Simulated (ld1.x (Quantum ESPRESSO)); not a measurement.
# Pseudopotential generation for Mn: RRKJ, PBE

Do these settings give a usable potential? It is generated, then checked for transferability, scattering, ghosts and hardness.

Program: ld1.x (Quantum ESPRESSO) 7.5. Reference atom: PBE, scalar-relativistic, spherical and spin-unpolarised. All values are calculated.

## 1. The atom and the settings

Typed settings, in words:

```
element                 : manganese (Mn, Z = 25)
type                    : norm-conserving RRKJ (Kleinman–Bylander form)
frozen core             : [Ar]
valence charge          : 7
reference configuration : 3d5 4s2 4p0
partial waves           : 4p (bound, empty): rc 2.85 bohr; 3d (bound): rc 1.10 bohr; 4s (bound): rc 2.40 bohr
local potential         : the s channel
core correction         : a·sin(br)/r model core inside 0.75 bohr
```

The outer shells as boxes (Hund's rule for the drawing; the calculation is spin-unpolarised):

```
[Ar] core
3d [↑ ][↑ ][↑ ][↑ ][↑ ]
4s [↑↓]
4p [  ][  ][  ]
```

An earlier all-electron run gives the scale for the radii.

All-electron outer shells of the reference configuration (PBE, scalar-relativistic, ld1.x):

```
shell  level (eV)  outermost node (bohr)  outermost maximum (bohr)
   3s      -85.88                   0.34                      0.74
   3p      -54.59                   0.31                      0.75
   3d       -6.77                      –                      0.76
   4s       -5.11                   1.05                      2.51
   4p       -1.37                   1.16                      3.43
```

## 2. Generation

The input, Mn.in:

```
 &input
   title='Mn', zed=25., rel=1, dft='PBE', iswitch=3,
   config='[Ar] 3d5 4s2 4p0',
   nld=3, rlderiv=3.10, eminld=-2.0, emaxld=5.0, deld=0.02
 /
 &inputp
   pseudotype=2, tm=.false., rho0=0.02, lloc=0,
   nlcc=.true., rcore=0.75,
   file_pseudopw='Mn.UPF', file_wfcaegen='ae.wfc', file_wfcncgen='nc.wfc', file_beta='beta', file_chi='chi'
 /
3
4P  2  1   0.00   0.00  2.85  2.85  0.0
3D  3  2   5.00   0.00  1.10  1.10  0.0
4S  1  0   2.00   0.00  2.40  2.40  0.0
 &test
   configts(1)='3d5 4s2 4p0'
 /
```

Run with:

```
$ ld1.x < Mn.in > Mn.out
```

Output in Mn.out (without the banner and most projector matrices):

```text
     Program LD1 v.7.5
     --------------------------- All-electron run ----------------------------

     Mn
     scalar relativistic calculation

     atomic number is 25.00
     dft =PBE   lsd =0 sic =0 latt =0  beta=0.20 tr2=1.0E-14
     Exchange-correlation= PBE
                           (   1   4   3   4   0   0   0)
     mesh =1187 r(mesh) = 100.09544 a.u. xmin = -7.00 dx = 0.01250
     1 Ry =  13.60569312 eV, c = 137.03599908

     n l     nl                  e(Ry)          e(Ha)          e(eV)
     1 0     1S 1( 2.00)      -472.5632      -236.2816     -6429.5493
     2 0     2S 1( 2.00)       -54.6792       -27.3396      -743.9485
     2 1     2P 1( 6.00)       -46.3180       -23.1590      -630.1890
     3 0     3S 1( 2.00)        -6.3120        -3.1560       -85.8792
     3 1     3P 1( 6.00)        -4.0125        -2.0063       -54.5931
     3 2     3D 1( 5.00)        -0.4977        -0.2488        -6.7709
     4 0     4S 1( 2.00)        -0.3753        -0.1877        -5.1069
     4 1     4P 1( 0.00)        -0.1007        -0.0504        -1.3704

     final scf error:  4.0E-15 reached in  30 iterations

     Etot =   -2316.594182 Ry,   -1158.297091 Ha,  -31518.869530 eV

     Ekin =    2342.158424 Ry,    1171.079212 Ha,   31866.688766 eV
     Encl =   -5530.002709 Ry,   -2765.001355 Ha,  -75239.519833 eV
     Eh   =     975.096519 Ry,     487.548260 Ha,   13266.864008 eV
     Exc  =    -103.846416 Ry,     -51.923208 Ha,   -1412.902472 eV

     normalization and overlap integrals

     s(1S/1S) =  1.000000  <r> =   0.0609  <r2> =    0.0050  r(max) =   0.0400
     s(2S/2S) =  1.000000  <r> =   0.2794  <r2> =    0.0922  r(max) =   0.2331
     s(2P/2P) =  1.000000  <r> =   0.2471  <r2> =    0.0751  r(max) =   0.1885
     s(3S/3S) =  1.000000  <r> =   0.8515  <r2> =    0.8370  r(max) =   0.7361
     s(3P/3P) =  1.000000  <r> =   0.9042  <r2> =    0.9647  r(max) =   0.7547
     s(3D/3D) =  1.000000  <r> =   1.2233  <r2> =    2.0288  r(max) =   0.7642
     s(4S/4S) =  1.000000  <r> =   3.0940  <r2> =   11.1372  r(max) =   2.5058
     s(4P/4P) =  1.000000  <r> =   4.5354  <r2> =   24.7127  r(max) =   3.4251

     ------------------------ End of All-electron run ------------------------

     --------------------- Generating NC pseudopotential ---------------------

      Generating local pot.: lloc=0, matching radius rcloc =   2.4000

      Computing core charge for nlcc:

       r > 0.75 : true rho core
       r < 0.75 : rho core = a sin(br)/r    a=  16.64  b=   2.79

      Integrated core pseudo-charge :   9.11

      Wfc   4P  rcut= 2.875  Estimated cut-off energy=       20.78 Ry
      This function has    0 nodes for 0 < r <    2.875

      Wfc   3D  rcut= 1.112  Estimated cut-off energy=      187.70 Ry
      This function has    0 nodes for 0 < r <    1.112

     ------------------- End of pseudopotential generation -------------------

     [... the all-electron block is printed once more ...]


     Computing logarithmic derivative in   3.11863
     Computing logarithmic derivative in   3.11863
     Computing the partial wave expansion
       no projector for channel:   0
     R is outside the sphere for l=    1 j= 0.00
     R is outside the sphere for l=    2 j= 0.00

     ---------------------- Testing the pseudopotential ----------------------

     Mn
     scalar relativistic calculation

     atomic number is 25.00   valence charge is  7.00
     dft =PBE   lsd =0 sic =0 latt =0  beta=0.20 tr2=1.0E-14
     mesh =1187 r(mesh) = 100.09544 xmin = -7.00 dx = 0.01250

     n l     nl             e AE (Ry)        e PS (Ry)    De AE-PS (Ry)
     3 2     3D   1( 5.00)       -0.49765       -0.49766        0.00000
     1 0     4S   1( 2.00)       -0.37535       -0.37535        0.00000
     2 1     4P   1( 0.00)       -0.10072       -0.10072        0.00000

     eps = 9.2E-15  iter = 14

     Etot =   -2316.594182 Ry,   -1158.297091 Ha,  -31518.869530 eV
     Etotps =   -45.608783 Ry,     -22.804392 Ha,    -620.539109 eV

     Ekin =      54.773662 Ry,      27.386831 Ha,     745.233632 eV
     Encl =     -40.290007 Ry,     -20.145003 Ha,    -548.173466 eV
     Ehrt =      27.565521 Ry,      13.782761 Ha,     375.048024 eV
     Ecxc =     -25.550963 Ry,     -12.775482 Ha,    -347.638564 eV
     (Ecc =     -15.600470 Ry,      -7.800235 Ha,    -212.255212 eV)
     Epseu=     -62.106997 Ry,     -31.053498 Ha,    -845.008735 eV

     ---------------------- End of pseudopotential test ----------------------
```

It took 3.8 s on 1 thread of AMD EPYC 7R43, shared host. This counts the later configuration tests of the new file too.

Partial waves on a coarse radial grid (AE all-electron, PS pseudo):

| r (bohr) | 3d AE | 3d PS | 4s AE | 4s PS |
| --- | --- | --- | --- | --- |
| 0.143 | 0.1279 | 0.0406 | 0.1350 | 0.0166 |
| 0.285 | 0.4275 | 0.2571 | 0.0765 | 0.0342 |
| 0.428 | 0.6822 | 0.6021 | -0.1403 | 0.0541 |
| 0.570 | 0.8301 | 0.8686 | -0.2585 | 0.0774 |
| 0.713 | 0.8862 | 0.9495 | -0.2547 | 0.1057 |
| 0.855 | 0.8798 | 0.9068 | -0.1713 | 0.1400 |
| 0.998 | 0.8382 | 0.8408 | -0.0502 | 0.1819 |
| 1.140 | 0.7801 | 0.7801 | 0.0784 | 0.2312 |
| 1.283 | 0.7155 | 0.7155 | 0.2003 | 0.2880 |
| 1.425 | 0.6512 | 0.6512 | 0.3066 | 0.3493 |
| 1.568 | 0.5893 | 0.5893 | 0.3960 | 0.4123 |
| 1.710 | 0.5322 | 0.5322 | 0.4674 | 0.4713 |
| 1.853 | 0.4796 | 0.4796 | 0.5229 | 0.5229 |
| 1.995 | 0.4323 | 0.4323 | 0.5637 | 0.5633 |
| 2.138 | 0.3894 | 0.3894 | 0.5921 | 0.5920 |
| 2.280 | 0.3510 | 0.3510 | 0.6097 | 0.6097 |
| 2.423 | 0.3163 | 0.3163 | 0.6183 | 0.6183 |
| 2.565 | 0.2853 | 0.2853 | 0.6192 | 0.6192 |
| 2.708 | 0.2572 | 0.2572 | 0.6139 | 0.6139 |
| 2.850 | 0.2320 | 0.2320 | 0.6034 | 0.6034 |
| 2.992 | 0.2093 | 0.2093 | 0.5889 | 0.5889 |
| 3.135 | 0.1887 | 0.1887 | 0.5710 | 0.5710 |
| 3.278 | 0.1701 | 0.1701 | 0.5507 | 0.5507 |
| 3.420 | 0.1534 | 0.1534 | 0.5287 | 0.5287 |
| 3.563 | 0.1382 | 0.1382 | 0.5054 | 0.5054 |
| 3.705 | 0.1246 | 0.1246 | 0.4815 | 0.4815 |

## 3. Transferability test

The input, Mn.test.in:

```
 &input
   title='Mn', zed=25., rel=1, dft='PBE', iswitch=2,
   config='[Ar] 3d5 4s2 4p0'
 /
 &test
   file_pseudo='Mn.UPF', nconf=8,
   configts(1)='3d5 4s2 4p0',
   configts(2)='3d5 4s1 4p0',
   configts(3)='3d5 4s0 4p0',
   configts(4)='3d4 4s0 4p0',
   configts(5)='3d4 4s2 4p1',
   configts(6)='3d5 4s0 4p1',
   configts(7)='3d5.5 4s1.5 4p0',
   configts(8)='3d5 4s1 4p1'
 /
```

Run with:

```
$ ld1.x < Mn.test.in > Mn.test.out
```

Mn.test.out, the pseudopotential blocks:

```text
     ---------------------- Testing the pseudopotential ----------------------

     Mn
     scalar relativistic calculation

     atomic number is 25.00   valence charge is  7.00
     dft =PBE   lsd =0 sic =0 latt =0  beta=0.20 tr2=1.0E-14
     mesh =1187 r(mesh) = 100.09544 xmin = -7.00 dx = 0.01250

     n l     nl             e AE (Ry)        e PS (Ry)    De AE-PS (Ry)
     3 2     3D   1( 5.00)       -0.49765       -0.49766        0.00000
     1 0     4S   1( 2.00)       -0.37535       -0.37535        0.00000
     2 1     4P   1( 0.00)       -0.10072       -0.10072       -0.00000

     eps = 9.4E-15  iter = 14

     Etot =   -2316.594182 Ry,   -1158.297091 Ha,  -31518.869530 eV
     Etotps =   -45.608782 Ry,     -22.804391 Ha,    -620.539095 eV

     Ekin =      54.773664 Ry,      27.386832 Ha,     745.233665 eV
     Encl =     -40.290006 Ry,     -20.145003 Ha,    -548.173456 eV
     Ehrt =      27.565521 Ry,      13.782761 Ha,     375.048021 eV
     Ecxc =     -25.550963 Ry,     -12.775482 Ha,    -347.638565 eV
     (Ecc =     -15.600470 Ry,      -7.800235 Ha,    -212.255212 eV)
     Epseu=     -62.106998 Ry,     -31.053499 Ha,    -845.008760 eV

     ---------------------- End of pseudopotential test ----------------------

     ---------------------- Testing the pseudopotential ----------------------

     Mn
     [...]
     n l     nl             e AE (Ry)        e PS (Ry)    De AE-PS (Ry)
     3 2     3D   1( 5.00)       -1.09569       -1.09062       -0.00507  !
     1 0     4S   1( 1.00)       -0.87298       -0.87440        0.00141
     2 1     4P   1( 0.00)       -0.52869       -0.52956        0.00087

     eps = 8.7E-16  iter = 12

     Etot =   -2315.975618 Ry,   -1157.987809 Ha,  -31510.453542 eV
     Etotps =   -44.989601 Ry,     -22.494801 Ha,    -612.114710 eV
     dEtot_ae =       0.618564 Ry
     dEtot_ps =       0.619181 Ry,   Delta E=      -0.000617 Ry

     [...]
     ---------------------- End of pseudopotential test ----------------------

     ---------------------- Testing the pseudopotential ----------------------

     Mn
     [...]
     n l     nl             e AE (Ry)        e PS (Ry)    De AE-PS (Ry)
     3 2     3D   1( 5.00)       -1.78734       -1.77925       -0.00809  !
     1 0     4S   1( 0.00)       -1.42860       -1.43404        0.00543  !
     2 1     4P   1( 0.00)       -1.02115       -1.02482        0.00368

     eps = 2.0E-15  iter =  9

     Etot =   -2314.829120 Ry,   -1157.414560 Ha,  -31494.854637 eV
     Etotps =   -43.839912 Ry,     -21.919956 Ha,    -596.472382 eV
     dEtot_ae =       1.765062 Ry
     dEtot_ps =       1.768871 Ry,   Delta E=      -0.003809 Ry

     [...]
     ---------------------- End of pseudopotential test ----------------------

     ---------------------- Testing the pseudopotential ----------------------

     Mn
     [...]
     n l     nl             e AE (Ry)        e PS (Ry)    De AE-PS (Ry)
     3 2     3D   1( 4.00)       -3.02839       -3.11030        0.08191  !
     1 0     4S   1( 0.00)       -2.21721       -2.23121        0.01400  !
     2 1     4P   1( 0.00)       -1.72124       -1.71716       -0.00408

     eps = 5.4E-17  iter =  9

     Etot =   -2312.438988 Ry,   -1156.219494 Ha,  -31462.335241 eV
     Etotps =   -41.416967 Ry,     -20.708484 Ha,    -563.506548 eV
     dEtot_ae =       4.155194 Ry
     dEtot_ps =       4.191815 Ry,   Delta E=      -0.036621 Ry

     [...]
     ---------------------- End of pseudopotential test ----------------------

     ---------------------- Testing the pseudopotential ----------------------

     Mn
     [...]
     n l     nl             e AE (Ry)        e PS (Ry)    De AE-PS (Ry)
     3 2     3D   1( 4.00)       -0.95515       -1.03405        0.07890  !
     1 0     4S   1( 2.00)       -0.52826       -0.52815       -0.00010
     2 1     4P   1( 1.00)       -0.19277       -0.18881       -0.00396

     eps = 2.5E-15  iter = 23

     Etot =   -2316.020807 Ry,   -1158.010403 Ha,  -31511.068361 eV
     Etotps =   -44.998892 Ry,     -22.499446 Ha,    -612.241117 eV
     dEtot_ae =       0.573375 Ry
     dEtot_ps =       0.609890 Ry,   Delta E=      -0.036515 Ry

     [...]
     ---------------------- End of pseudopotential test ----------------------

     ---------------------- Testing the pseudopotential ----------------------

     Mn
     [...]
     n l     nl             e AE (Ry)        e PS (Ry)    De AE-PS (Ry)
     3 2     3D   1( 5.00)       -1.19349       -1.19176       -0.00173
     1 0     4S   1( 0.00)       -0.93310       -0.93559        0.00249
     2 1     4P   1( 1.00)       -0.58061       -0.58155        0.00094

     eps = 2.7E-15  iter = 12

     Etot =   -2315.627226 Ry,   -1157.813613 Ha,  -31505.713420 eV
     Etotps =   -44.640163 Ry,     -22.320082 Ha,    -607.360366 eV
     dEtot_ae =       0.966956 Ry
     dEtot_ps =       0.968619 Ry,   Delta E=      -0.001663 Ry

     [...]
     ---------------------- End of pseudopotential test ----------------------

     ---------------------- Testing the pseudopotential ----------------------

     Mn
     [...]
     n l     nl             e AE (Ry)        e PS (Ry)    De AE-PS (Ry)
     3 2     3D   1( 5.50)       -0.35949       -0.34257       -0.01692  !
     1 0     4S   1( 1.50)       -0.33681       -0.34049        0.00369
     2 1     4P   1( 0.00)       -0.08287       -0.08521        0.00234

     eps = 3.7E-15  iter = 10

     Etot =   -2316.629599 Ry,   -1158.314799 Ha,  -31519.351400 eV
     Etotps =   -45.638517 Ry,     -22.819258 Ha,    -620.943653 eV
     dEtot_ae =      -0.035417 Ry
     dEtot_ps =      -0.029734 Ry,   Delta E=      -0.005682 Ry

     [...]
     ---------------------- End of pseudopotential test ----------------------

     ---------------------- Testing the pseudopotential ----------------------

     Mn
     [...]
     n l     nl             e AE (Ry)        e PS (Ry)    De AE-PS (Ry)
     3 2     3D   1( 5.00)       -0.61256       -0.61265        0.00009
     1 0     4S   1( 1.00)       -0.44785       -0.44838        0.00053
     2 1     4P   1( 1.00)       -0.15570       -0.15566       -0.00003

     eps = 6.4E-15  iter = 19

     Etot =   -2316.310673 Ry,   -1158.155336 Ha,  -31515.012189 eV
     Etotps =   -45.324987 Ry,     -22.662493 Ha,    -616.677861 eV
     dEtot_ae =       0.283509 Ry
     dEtot_ps =       0.283795 Ry,   Delta E=      -0.000286 Ry

     [...]
     ---------------------- End of pseudopotential test ----------------------
```

Energies count from the reference configuration 3d5 4s2 4p0; the error is all-electron less pseudo.

```csv
valence configuration,charge,ΔE all-electron (eV),error AE − PS (meV)
3d5 4s1 4p0,+1,8.416,-8.4
3d5 4s0 4p0,+2,24.015,-52
3d4 4s0 4p0,+3,56.534,-498
3d4 4s2 4p1,0,7.801,-497
3d5 4s0 4p1,+1,13.156,-23
3d5.5 4s1.5 4p0,0,-0.482,-77
3d5 4s1 4p1,0,3.857,-3.9
```

## 4. Logarithmic derivatives

Taken from the files of the generation run. The phase is arctan(r·u′/u) with u = r·R, unwrapped, with energies in Ry. A pole is an energy at which the radial function vanishes at the test radius. The pseudo phase is shifted by a multiple of π to meet the all-electron one at the reference energy. Levels narrower than the energy grid can be missing from the poles. The last column is the largest difference on the grid between −1 and +1 Ry.

| channel | radius (bohr) | reference (Ry) | poles AE | poles PS | window around the reference with phases within 0.05 rad (Ry) | largest difference near zero (rad) |
| --- | --- | --- | --- | --- | --- | --- |
| s | 3.12 | -0.38 | 0.61 | 0.59, 4.77 | below 1.8 | 0.007 |
| p | 3.12 | -0.10 | 1.38 | 1.37 | below 3.1 | 0.002 |
| d | 3.12 | -0.50 | -0.43, 2.77 | -0.43, 3.48 | below 0.4 | 0.284 |

Phases (rad) along the scan:

| E (Ry) | d AE | d PS | p AE | p PS |
| --- | --- | --- | --- | --- |
| -2.00 | 1.348 | 1.349 | 1.319 | 1.319 |
| -1.52 | 1.315 | 1.316 | 1.272 | 1.272 |
| -1.04 | 1.252 | 1.255 | 1.189 | 1.188 |
| -0.56 | 0.330 | 0.343 | 0.990 | 0.989 |
| -0.08 | -1.881 | -1.869 | 0.175 | 0.175 |
| 0.40 | -2.108 | -2.059 | -1.121 | -1.122 |
| 0.88 | -2.799 | -2.516 | -1.442 | -1.444 |
| 1.36 | -4.097 | -3.727 | -1.566 | -1.569 |
| 1.84 | -4.492 | -4.343 | -1.647 | -1.651 |
| 2.32 | -4.635 | -4.540 | -1.725 | -1.733 |
| 2.80 | -4.716 | -4.634 | -1.833 | -1.853 |
| 3.28 | -4.782 | -4.693 | -2.074 | -2.149 |
| 3.76 | -4.852 | -4.738 | -3.047 | -3.398 |
| 4.24 | -4.960 | -4.778 | -4.191 | -4.296 |
| 4.72 | -5.233 | -4.821 | -4.466 | -4.509 |

## 5. Cutoff and ghost test in a Bessel basis

This step uses the generator's waves and projectors in a separate script. Basis: spherical Bessel functions vanishing at 20 bohr, q² up to the cutoff; potential fixed at the reference.

All-electron valence levels (Ry): 4p -0.1007, 3d -0.4976, 4s -0.3754. The lowest levels of each channel (Ry) by cutoff; the last column sums, over occupied levels, occupation times the distance from the level at 400 Ry. A positive value at high cutoff is not a bound level.

| cutoff (Ry) | p #1 | d #1 | s #1 | f #1 | Σ f·Δε (mRy) |
| --- | --- | --- | --- | --- | --- |
| 8 | -0.0987 | 0.0552 | -0.3730 | 0.1098 | 2769.2 |
| 15 | -0.1007 | 0.0552 | -0.3741 | 0.1098 | 2767.0 |
| 30 | -0.1007 | 0.0548 | -0.3753 | 0.1098 | 2762.6 |
| 45 | -0.1007 | 0.0530 | -0.3754 | 0.1098 | 2753.6 |
| 60 | -0.1007 | -0.0260 | -0.3754 | 0.1098 | 2358.8 |
| 90 | -0.1007 | -0.4311 | -0.3754 | 0.1098 | 333.2 |
| 140 | -0.1007 | -0.4975 | -0.3754 | 0.1098 | 1.0 |
| 160 | -0.1007 | -0.4976 | -0.3754 | 0.1098 | 0.7 |
| 200 | -0.1007 | -0.4977 | -0.3754 | 0.1098 | 0.1 |
| 400 | -0.1007 | -0.4977 | -0.3754 | 0.1098 | 0.0 |

The sum stays within 10 mRy from 140 Ry and within 1 mRy from 160 Ry. The sum leaves out empty levels, which can need more. Ghost test: no level below the all-electron spectrum of its channel (p, d, s, f tested).

## 6. Outcome

```
                                                quantity                      value
               cutoffs for 10 and 1 mRy, occupied levels          140 Ry and 160 Ry
                                            bound ghosts                 none found
                            largest test error (AE − PS)  -498 meV, for 3d4 4s0 4p0
largest phase difference near zero energy, channels read                  0.284 rad
```

**Reading.** The worst unpolarised test, 3d4 4s0 4p0, is off by 498 meV on 56.5 eV; by total energies transferability rates as poor. That test lies far up in energy; among those under 40 eV, nearer to bonding, the largest error is 497 meV. By its cutoff, 140 Ry for the looser tolerance, it is very hard. The slowest occupied level is 3d: taken alone it needs 140 Ry to come within 1 mRy, against 18 Ry for 4s. No bound ghost shows below the valence levels. Of the channels read, d scatters worst near zero energy, by up to 0.28 rad.
